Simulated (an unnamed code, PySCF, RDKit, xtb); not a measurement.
# C2H4AlF3O: which of the isomers drawn lies lowest?, part 2 of 2

Which of a sample of isomers of C2H4AlF3O is the most stable in the gas at 298.15 K, and what are its properties? The sample is small against all isomers, and the most stable one of this formula need not be in it. One structure proposed beforehand is put among the starts (marked given), to see whether the search confirms or beats it.

xtb, the unnamed code and PySCF; isolated molecules. The steps go on from the part before.

## 11. c679a at MP2/def2-TZVPP

Contents of input.yaml:

```yaml
crystal:
  periodic: [false, false, false]
  atoms:
    - {symbol: C, position_ang: [-0.117197, 0.467847, -0.692380]}
    - {symbol: C, position_ang: [-1.013613, 1.241795, 0.183547]}
    - {symbol: Al, position_ang: [1.184361, 2.789827, 1.006013]}
    - {symbol: F, position_ang: [1.903839, 1.350073, 1.465572]}
    - {symbol: F, position_ang: [1.145185, 4.038171, 2.093498]}
    - {symbol: F, position_ang: [1.418705, 3.144256, -0.612938]}
    - {symbol: O, position_ang: [-0.639273, 2.169507, 0.895871]}
    - {symbol: H, position_ang: [0.387445, 1.179170, -1.371279]}
    - {symbol: H, position_ang: [-0.640321, -0.318188, -1.247170]}
    - {symbol: H, position_ang: [0.692629, 0.053690, -0.064480]}
    - {symbol: H, position_ang: [-2.093772, 0.995795, 0.223121]}
basis:
  gaussian:
    orbitals: def2-TZVPP
correlation:
  method: mp2
  frozen_orbitals: {C: 1, H: 0, O: 1, F: 1, Al: 5}
```

Launch:

```
dft run input.yaml --threads 2 --pin off --max-ram 5220MiB --events-out events.jsonl --progress --plain --runs-dir runs
```

The log of the run, shortened:

```text
Warning: RAYON_NUM_THREADS=2 ignored (pool sized by the plan → 2); use --threads N
Functional definition: HF
  name "HF"
[...]
1768 factors; integrals over basis functions are off by at most 8.7e-4 eV
[...]
mean field -18875.11765655 eV, -693.6477798641 hartree, gradient 1.8e-6 eV, S^2 0.000000; 0 other end points of the search recorded, 0 dependent functions left out
11 core orbitals not correlated: weight in the atoms' cores, before any rotation towards them, 1.000 or more for the frozen orbitals, at most 0.000 for the correlated occupied ones
reference -18875.11765655 eV, -693.6477798641 hartree; 21, 21 occupied and 252, 252 virtual orbitals, 1768 factors
second order -37.83612640 eV of doubles, -0.00000000 eV of singles
Total energy: -18912.95378296 eV, -695.0382318632 hartree
```

It took 9.6 s on 2 threads of Arm Neoverse V2, shared host; peak memory 0.81 GiB.

## 12. c765a at CCSD(T)/def2-SVP

Contents of input.yaml:

```yaml
crystal:
  periodic: [false, false, false]
  atoms:
    - {symbol: C, position_ang: [-0.005675, -0.922291, 0.812049]}
    - {symbol: C, position_ang: [-0.974921, 0.209583, 0.522150]}
    - {symbol: Al, position_ang: [0.870242, 0.957873, -1.319189]}
    - {symbol: F, position_ang: [0.765557, -0.717314, 1.862947]}
    - {symbol: F, position_ang: [-0.574566, -2.106004, 0.920677]}
    - {symbol: F, position_ang: [0.868465, -1.002052, -0.279296]}
    - {symbol: O, position_ang: [-0.290816, 1.258884, -0.038799]}
    - {symbol: H, position_ang: [-1.763929, -0.215238, -0.132151]}
    - {symbol: H, position_ang: [-1.451715, 0.486921, 1.479480]}
    - {symbol: H, position_ang: [2.310845, 1.569641, -1.104489]}
    - {symbol: H, position_ang: [0.311615, 0.423099, -2.702679]}
basis:
  gaussian:
    orbitals: def2-SVP
correlation:
  method: ccsd_t
  frozen_orbitals: {C: 1, H: 0, O: 1, F: 1, Al: 5}
```

Launch:

```
dft run input.yaml --threads 2 --pin off --max-ram 5220MiB --events-out events.jsonl --progress --plain --runs-dir runs
```

The log of the run, shortened:

```text
Warning: RAYON_NUM_THREADS=2 ignored (pool sized by the plan → 2); use --threads N
Functional definition: HF
  name "HF"
[...]
1177 factors; integrals over basis functions are off by at most 1.3e-3 eV
[...]
mean field -18851.39886912 eV, -692.7761305030 hartree, gradient 2.9e-6 eV, S^2 0.000000; 0 other end points of the search recorded, 0 dependent functions left out
11 core orbitals not correlated: weight in the atoms' cores, before any rotation towards them, 1.000 or more for the frozen orbitals, at most 0.000 for the correlated occupied ones
reference -18851.39886912 eV, -692.7761305030 hartree; 21, 21 occupied and 90, 90 virtual orbitals, 1177 factors
second order -28.95782616 eV of doubles, -0.00000000 eV of singles
cycle   1  -29.19286558 eV  change   -2.4e-1 eV  update   1.2e-1
[...]
cycle   9  -30.02410979 eV  change   -3.3e-5 eV  update   2.1e-5
perturbative correction -0.66169351 eV, -0.0243167881 hartree
Total energy: -18882.08467242 eV, -693.9038129747 hartree
```

Wall time 29 s (2 threads of Arm Neoverse V2, shared host); peak memory 0.78 GiB.

## 13. Free energies and the winner

Energies in kcal/mol from c679a; G adds the thermal terms to the CCSD(T)/def2-SVP + MP2/def2-TZVPP - MP2/def2-SVP energy.

| label | SMILES | spin | PBE0-D4/def2-SVP | HF/def2-SVP | MP2/def2-SVP | CCSD(T)/def2-SVP + MP2/def2-TZVPP - MP2/def2-SVP | G | share at equilibrium | T1 |
| --- | --- | --- | --- | --- | --- | --- | --- | --- | --- |
| c679a | [CH3][CH][O][Al]([F])([F])[F] ‡ | singlet | 0.0 | 0.0 | 0.0 | 0.0 | 0.0 | 100.0 % | 0.015 |
| c150ar | [OH][Al]([F])[CH2]C(F)F | singlet | 67.8 | 78.4 | 77.7 | 73.2 | 74.0 | < 0.1 % | 0.012 |
| c765a | [F][C]1([F])[CH2][O][AlH2][F]1 ‡ | singlet | 126.4 | 139.0 | 143.2 | 145.9 | 144.0 | < 0.1 % | 0.012 |

‡ marks the bonded skeleton alone, with all bonds drawn single: no Lewis structure was assigned that passes a check against the bond lengths.

Lowest found: c679a, `[CH3][CH][O][Al]([F])([F])[F]` ‡, a singlet. Bond lengths: C1–C2 1.473 Å, Al3–F4 1.674 Å, Al3–F5 1.656 Å, Al3–F6 1.674 Å, C2–O7 1.228 Å, Al3–O7 1.929 Å, C1–H8 1.105 Å, C1–H9 1.095 Å, C1–H10 1.105 Å, C2–H11 1.109 Å. Some angles: C1–C2–O7 123.8°, F4–Al3–F5 118.6°, F4–Al3–F6 112.8°, F4–Al3–O7 98.4°, F5–Al3–F6 118.6°, F5–Al3–O7 104.9°, F6–Al3–O7 98.3°, C2–O7–Al3 124.3°, C1–C2–H11 119.8°, O7–C2–H11 116.4°.

```xyz
11

C    -0.1172    0.4678   -0.6924
C    -1.0136    1.2418    0.1835
Al    1.1844    2.7898    1.0060
F     1.9038    1.3501    1.4656
F     1.1452    4.0382    2.0935
F     1.4187    3.1443   -0.6129
O    -0.6393    2.1695    0.8959
H     0.3874    1.1792   -1.3713
H    -0.6403   -0.3182   -1.2472
H     0.6926    0.0537   -0.0645
H    -2.0938    0.9958    0.2231
```

‡ marks the bonded skeleton alone, with all bonds drawn single: no Lewis structure was assigned that passes a check against the bond lengths.

## 14. Density, orbitals and dipole (PBE0/def2-SVPD)

Contents of input.yaml:

```yaml
crystal:
  periodic: [false, false, false]
  atoms:
    - {symbol: C, position_ang: [-0.117197, 0.467847, -0.692380]}
    - {symbol: C, position_ang: [-1.013613, 1.241795, 0.183547]}
    - {symbol: Al, position_ang: [1.184361, 2.789827, 1.006013]}
    - {symbol: F, position_ang: [1.903839, 1.350073, 1.465572]}
    - {symbol: F, position_ang: [1.145185, 4.038171, 2.093498]}
    - {symbol: F, position_ang: [1.418705, 3.144256, -0.612938]}
    - {symbol: O, position_ang: [-0.639273, 2.169507, 0.895871]}
    - {symbol: H, position_ang: [0.387445, 1.179170, -1.371279]}
    - {symbol: H, position_ang: [-0.640321, -0.318188, -1.247170]}
    - {symbol: H, position_ang: [0.692629, 0.053690, -0.064480]}
    - {symbol: H, position_ang: [-2.093772, 0.995795, 0.223121]}
basis:
  gaussian: {orbitals: def2-SVPD}
hamiltonian: {xc: pbe0}
output: {forces: true, orbitals: {seedname: orbitals}}
```

Launch:

```
dft run input.yaml --threads 2 --pin off --max-ram 5220MiB --events-out events.jsonl --progress --plain --runs-dir runs
```

The log of the run, shortened:

```text
Warning: RAYON_NUM_THREADS=2 ignored (pool sized by the plan → 2); use --threads N
Functional definition: PBE0
  name "PBE0"
[...]
1579 factors; their error is unknown
[...]
mean field -18914.53008307 eV, -695.0961598239 hartree, gradient 4.5e-5 eV, S^2 0.000000; 0 other end points of the search recorded, 0 dependent functions left out
[...]
reference -18914.53012178 eV, -695.0961612466 hartree; 32, 32 occupied and 156, 156 virtual orbitals, 1579 factors
[...]
Atom 6 at    -0.639273     2.169507     0.895871 Å, force     0.077696     0.074539     0.047106 eV/Å
Atom 7 at     0.387445     1.179170    -1.371279 Å, force    -0.028311    -0.068326    -0.024315 eV/Å
Atom 8 at    -0.640321    -0.318188    -1.247170 Å, force     0.018284     0.039516     0.029130 eV/Å
Atom 9 at     0.692629     0.053690    -0.064480 Å, force    -0.036027    -0.041117    -0.056122 eV/Å
Atom 10 at    -2.093772     0.995795     0.223121 Å, force     0.083617     0.025137     0.002284 eV/Å
Dipole moment:    -0.927895    -0.888866    -0.550328 e Å
```

It took 8.1 s on 2 threads of Arm Neoverse V2, shared host; peak memory 0.55 GiB.

## 15. Electronic excitations (TD-CAM-B3LYP/def2-SVPD)

An in-house driver calls PySCF's response routines at TD-CAM-B3LYP/def2-SVPD; it has no typed input.

The log of the run:

```text
coarse grid: 10624 points
cycle   1  E = -695.2209080920  dE =  5.322e-01  |g| = 1.097e+00  |ddm| = 4.276e+00
cycle   2  E = -695.0363757503  dE =  1.845e-01  |g| = 1.581e+00  |ddm| = 2.255e+00
cycle   3  E = -695.4456184967  dE = -4.092e-01  |g| = 1.072e-01  |ddm| = 1.215e+00
cycle   4  E = -695.4470723437  dE = -1.454e-03  |g| = 6.891e-02  |ddm| = 1.321e-01
cycle   5  E = -695.4479017378  dE = -8.294e-04  |g| = 9.212e-03  |ddm| = 6.167e-02
cycle   6  E = -695.4479203026  dE = -1.856e-05  |g| = 3.258e-03  |ddm| = 1.602e-02
cycle   7  E = -695.4479229107  dE = -2.608e-06  |g| = 6.686e-04  |ddm| = 5.708e-03
final grid: 101816 points
cycle   8  E = -695.5493619836  dE = -2.883e-05  |g| = 3.009e-03  |ddm| = 4.460e-02
cycle   9  E = -695.5493617869  dE =  1.968e-07  |g| = 3.383e-03  |ddm| = 7.580e-03
cycle  10  E = -695.5493638453  dE = -2.058e-06  |g| = 4.813e-04  |ddm| = 3.008e-03
cycle  11  E = -695.5493638811  dE = -3.577e-08  |g| = 2.043e-04  |ddm| = 6.400e-04
cycle  12  E = -695.5493638887  dE = -7.566e-09  |g| = 6.984e-05  |ddm| = 2.237e-04
cycle  13  E = -695.5493638895  dE = -8.515e-10  |g| = 1.197e-05  |ddm| = 7.013e-05
converged SCF energy = -695.5493638895

Static polarisability (au): isotropic 47.533, principal 40.302 46.524 55.771

Singlet excitations
state   eV       nm        f      main configurations
  1   4.9532    250.3   0.00001   H->L 0.92
  2   7.3799    168.0   0.00604   H-1->L 0.88
  3   7.6248    162.6   0.00346   H-5->L 0.45, H-10->L 0.18, H-6->L 0.16
  4   7.7373    160.2   0.02305   H-3->L 0.89, H-4->L 0.09
  5   8.0467    154.1   0.00027   H-2->L 0.60, H-5->L 0.17, H-6->L 0.10
  6   8.1384    152.3   0.00043   H-6->L 0.59, H-2->L 0.20, H-5->L 0.14
  7   8.1586    152.0   0.11845   H-7->L 0.61, H-4->L 0.16, H-1->L 0.09
  8   8.2647    150.0   0.01132   H-4->L 0.65, H-7->L 0.28

Triplet excitations (Tamm-Dancoff, eV): 4.4056 5.9696 7.3495
```

The roots found:

| excited state | energy (eV) | strength |
| --- | --- | --- |
| 1 | 4.953 | 0.0000 |
| 2 | 7.380 | 0.0060 |
| 3 | 7.625 | 0.0035 |
| 4 | 7.737 | 0.0231 |
| 5 | 8.047 | 0.0003 |
| 6 | 8.138 | 0.0004 |
| 7 | 8.159 | 0.1184 |
| 8 | 8.265 | 0.0113 |

## 16. NMR shieldings (GIAO PBE0/pcSseg-1)

An in-house driver calls PySCF's response routines at GIAO PBE0/pcSseg-1; it has no typed input.

The log of the run:

```text
coarse grid: 10624 points
cycle   1  E = -695.1515596517  dE =  5.627e-01  |g| = 1.145e+00  |ddm| = 2.906e+00
cycle   2  E = -694.8014136533  dE =  3.501e-01  |g| = 1.883e+00  |ddm| = 1.617e+00
cycle   3  E = -695.3637351068  dE = -5.623e-01  |g| = 2.042e-01  |ddm| = 1.049e+00
cycle   4  E = -695.3708400810  dE = -7.105e-03  |g| = 6.843e-02  |ddm| = 1.463e-01
cycle   5  E = -695.3715765487  dE = -7.365e-04  |g| = 1.466e-02  |ddm| = 3.951e-02
cycle   6  E = -695.3716226990  dE = -4.615e-05  |g| = 2.769e-03  |ddm| = 1.074e-02
cycle   7  E = -695.3716242014  dE = -1.502e-06  |g| = 4.917e-04  |ddm| = 1.784e-03
final grid: 101816 points
cycle   8  E = -695.4400954847  dE = -3.493e-05  |g| = 9.890e-03  |ddm| = 1.549e-02
cycle   9  E = -695.4400525987  dE =  4.289e-05  |g| = 1.815e-02  |ddm| = 1.444e-02
cycle  10  E = -695.4401130931  dE = -6.049e-05  |g| = 1.206e-03  |ddm| = 9.952e-03
cycle  11  E = -695.4401133836  dE = -2.905e-07  |g| = 2.001e-04  |ddm| = 8.141e-04
cycle  12  E = -695.4401133926  dE = -8.951e-09  |g| = 5.390e-05  |ddm| = 1.798e-04
cycle  13  E = -695.4401133930  dE = -3.777e-10  |g| = 2.325e-05  |ddm| = 3.689e-05
converged SCF energy = -695.4401133930

GIAO shielding tensors (ppm)
atom      isotropic    diamagn.    paramagn.     s11        s22        s33       span
  0 C      152.484     256.657    -104.173    122.805    153.485    181.163     58.358
  1 C      -50.546     253.156    -303.702   -178.853    -80.296    107.510    286.362
  2 Al     520.698     792.454    -271.757    453.549    536.761    571.783    118.234
  3 F      381.940     470.871     -88.931    339.240    350.865    455.715    116.474
  4 F      376.110     468.320     -92.210    337.831    338.948    451.551    113.720
  5 F      381.949     469.378     -87.429    339.209    350.884    455.756    116.547
  6 O     -193.185     397.251    -590.435   -612.871   -307.495    340.812    953.683
  7 H       27.693      29.638      -1.944     22.142     29.104     31.834      9.692
  8 H       28.520      31.301      -2.780     25.835     26.697     33.029      7.194
  9 H       27.686      31.904      -4.217     22.128     29.094     31.837      9.709
 10 H       21.535      28.338      -6.804     19.629     20.250     24.726      5.097
```

Isotropic shieldings (absolute, not shifts):

| atoms | shielding (ppm) |
| --- | --- |
| C1 | 152.5 |
| C2 | -50.5 |
| Al3 | 520.7 |
| F4 | 381.9 |
| F5 | 376.1 |
| F6 | 381.9 |
| O7 | -193.2 |
| H8 | 27.69 |
| H9 | 28.52 |
| H10 | 27.69 |
| H11 | 21.53 |

## 17. The cation at the same geometry (PBE0/def2-SVPD)

Edit input.yaml of step 14 so:

```diff
@@ -15,4 +15,9 @@
 basis:
-  gaussian: {orbitals: def2-SVPD}
-hamiltonian: {xc: pbe0}
-output: {forces: true, orbitals: {seedname: orbitals}}
+  gaussian:
+    orbitals: def2-SVPD
+total_charge: 1
+magnetization:
+  spin_polarized: true
+  initial_magnetization: 1
+hamiltonian:
+  xc: {name: PBE0}
```

Launch:

```
dft run input.yaml --threads 2 --pin off --max-ram 5220MiB --events-out events.jsonl --progress --plain --runs-dir runs
```

The log of the run, shortened:

```text
Warning: RAYON_NUM_THREADS=2 ignored (pool sized by the plan → 2); use --threads N
Functional definition: PBE0
  name "PBE0"
[...]
1579 factors; their error is unknown
[...]
mean field -18902.14101839 eV, -694.6408700945 hartree, gradient 1.4e-6 eV, S^2 0.756403; 8 other end points of the search recorded, 0 dependent functions left out
reference -18902.14106139 eV, -694.6408716747 hartree; 32, 31 occupied and 156, 157 virtual orbitals, 1579 factors
Total energy: -18902.14106139 eV, -694.6408716747 hartree
```

Run time: 77 s. Hardware: 2 threads of Arm Neoverse V2, shared host; peak memory 1 GiB.

Difference from the parent: 12.39 eV.

## 18. The anion at the same geometry (PBE0/def2-SVPD)

Contents of input.yaml:

```yaml
crystal:
  periodic: [false, false, false]
  atoms:
    - symbol: C
      position_ang: [-0.117197, 0.467847, -0.692380]
    - symbol: C
      position_ang: [-1.013613, 1.241795, 0.183547]
    - symbol: Al
      position_ang: [1.184361, 2.789827, 1.006013]
    - symbol: F
      position_ang: [1.903839, 1.350073, 1.465572]
    - symbol: F
      position_ang: [1.145185, 4.038171, 2.093498]
    - symbol: F
      position_ang: [1.418705, 3.144256, -0.612938]
    - symbol: O
      position_ang: [-0.639273, 2.169507, 0.895871]
    - symbol: H
      position_ang: [0.387445, 1.179170, -1.371279]
    - symbol: H
      position_ang: [-0.640321, -0.318188, -1.247170]
    - symbol: H
      position_ang: [0.692629, 0.053690, -0.064480]
    - symbol: H
      position_ang: [-2.093772, 0.995795, 0.223121]
basis:
  gaussian:
    orbitals: def2-SVPD
total_charge: -1
magnetization:
  spin_polarized: true
  initial_magnetization: 1
hamiltonian:
  xc: pbe0
scf:
  lower_state_search: "off"
```

Launch:

```
dft run input.yaml --threads 2 --pin off --max-ram 5220MiB --events-out events.jsonl --progress --plain --runs-dir runs
```

The log of the run, shortened:

```text
Warning: RAYON_NUM_THREADS=2 ignored (pool sized by the plan → 2); use --threads N
Functional definition: PBE0
  name "PBE0"
[...]
1579 factors; their error is unknown
[...]
mean field -18915.41297571 eV, -695.1286055301 hartree, gradient 7.8e-6 eV, S^2 0.754153; 0 other end points of the search recorded, 0 dependent functions left out
reference -18915.41301432 eV, -695.1286069490 hartree; 33, 32 occupied and 155, 156 virtual orbitals, 1579 factors
Total energy: -18915.41301432 eV, -695.1286069490 hartree
Checks for a lower state left out: stability, starts, cluster_reference, orbital_swaps, neighbouring_geometries, increment
```

Wall time 8.1 s (2 threads of Arm Neoverse V2, shared host); peak memory 0.63 GiB.

Parent less the species with the added electron: 0.88 eV.

## 19. The triplet at the same geometry (PBE0/def2-SVPD)

Contents of input.yaml:

```yaml
basis:
  gaussian:
    orbitals: def2-SVPD
crystal:
  periodic: [false, false, false]
  atoms:
    - {symbol: C, position_ang: [-0.117197, 0.467847, -0.692380]}
    - {symbol: C, position_ang: [-1.013613, 1.241795, 0.183547]}
    - {symbol: Al, position_ang: [1.184361, 2.789827, 1.006013]}
    - {symbol: F, position_ang: [1.903839, 1.350073, 1.465572]}
    - {symbol: F, position_ang: [1.145185, 4.038171, 2.093498]}
    - {symbol: F, position_ang: [1.418705, 3.144256, -0.612938]}
    - {symbol: O, position_ang: [-0.639273, 2.169507, 0.895871]}
    - {symbol: H, position_ang: [0.387445, 1.179170, -1.371279]}
    - {symbol: H, position_ang: [-0.640321, -0.318188, -1.247170]}
    - {symbol: H, position_ang: [0.692629, 0.053690, -0.064480]}
    - {symbol: H, position_ang: [-2.093772, 0.995795, 0.223121]}
magnetization:
  spin_polarized: true
  initial_magnetization: 2
hamiltonian:
  xc: {name: PBE0}
```

Launch:

```
dft run input.yaml --threads 2 --pin off --max-ram 5220MiB --events-out events.jsonl --progress --plain --runs-dir runs
```

The log of the run, shortened:

```text
Warning: RAYON_NUM_THREADS=2 ignored (pool sized by the plan → 2); use --threads N
Functional definition: PBE0
  name "PBE0"
[...]
1579 factors; their error is unknown
[...]
mean field -18910.21461137 eV, -694.9375691641 hartree, gradient 5.2e-5 eV, S^2 2.006239; 2 other end points of the search recorded, 0 dependent functions left out
reference -18910.21465102 eV, -694.9375706213 hartree; 33, 31 occupied and 155, 157 virtual orbitals, 1579 factors
Total energy: -18910.21465102 eV, -694.9375706213 hartree
```

It took 13 s on 2 threads of Arm Neoverse V2, shared host; peak memory 0.72 GiB.

It lies 4.32 eV above the singlet.

## 20. Outcome

What follows sums up all 2 parts.

| quantity | value |
| --- | --- |
| lowest structure found | [CH3][CH][O][Al]([F])([F])[F] ‡, singlet |
| next finalist | [OH][Al]([F])[CH2]C(F)F, singlet, 74.0 kcal/mol higher in G |
| share at equilibrium, among the finalists | 100.0 % |
| funnel | 54 starts, 48 minima at GFN2-xTB, 7 screening runs, 2 rescued, 4 relaxed, 3 ranked |
| dipole moment (PBE0/def2-SVPD) | 6.71 D |
| HOMO energy (PBE0/def2-SVPD) | -10.24 eV |
| LUMO energy (PBE0/def2-SVPD) | -3.12 eV |
| HOMO–LUMO gap (PBE0/def2-SVPD) | 7.11 eV |
| lowest excitation (TD-CAM-B3LYP/def2-SVPD) | 4.95 eV (f = 0.000) |
| strongest of the states computed, same level | 8.16 eV (f = 0.118) |
| lowest triplet excitation, same level, Tamm-Dancoff | 4.41 eV |
| vertical ionisation energy | 12.39 eV |
| vertical electron affinity | 0.88 eV |
| vertical triplet less singlet | +4.32 eV |

What this shows: The search ends on `[CH3][CH][O][Al]([F])([F])[F]` ‡. Among the finalists first place is clear (74.0 kcal/mol); structures outside the list aren't covered. PBE0-D4/def2-SVP, HF/def2-SVP and MP2/def2-SVP already put its bonding pattern lowest among the structures in one piece. The search beats the structure proposed beforehand. Lowest found is not proven lowest: the search is finite, and each finalist counts with one conformer. The lowest isomer need not be the one that is made and kept in a bottle, which depends on barriers.

‡ marks the bonded skeleton alone, with all bonds drawn single: no Lewis structure was assigned that passes a check against the bond lengths.
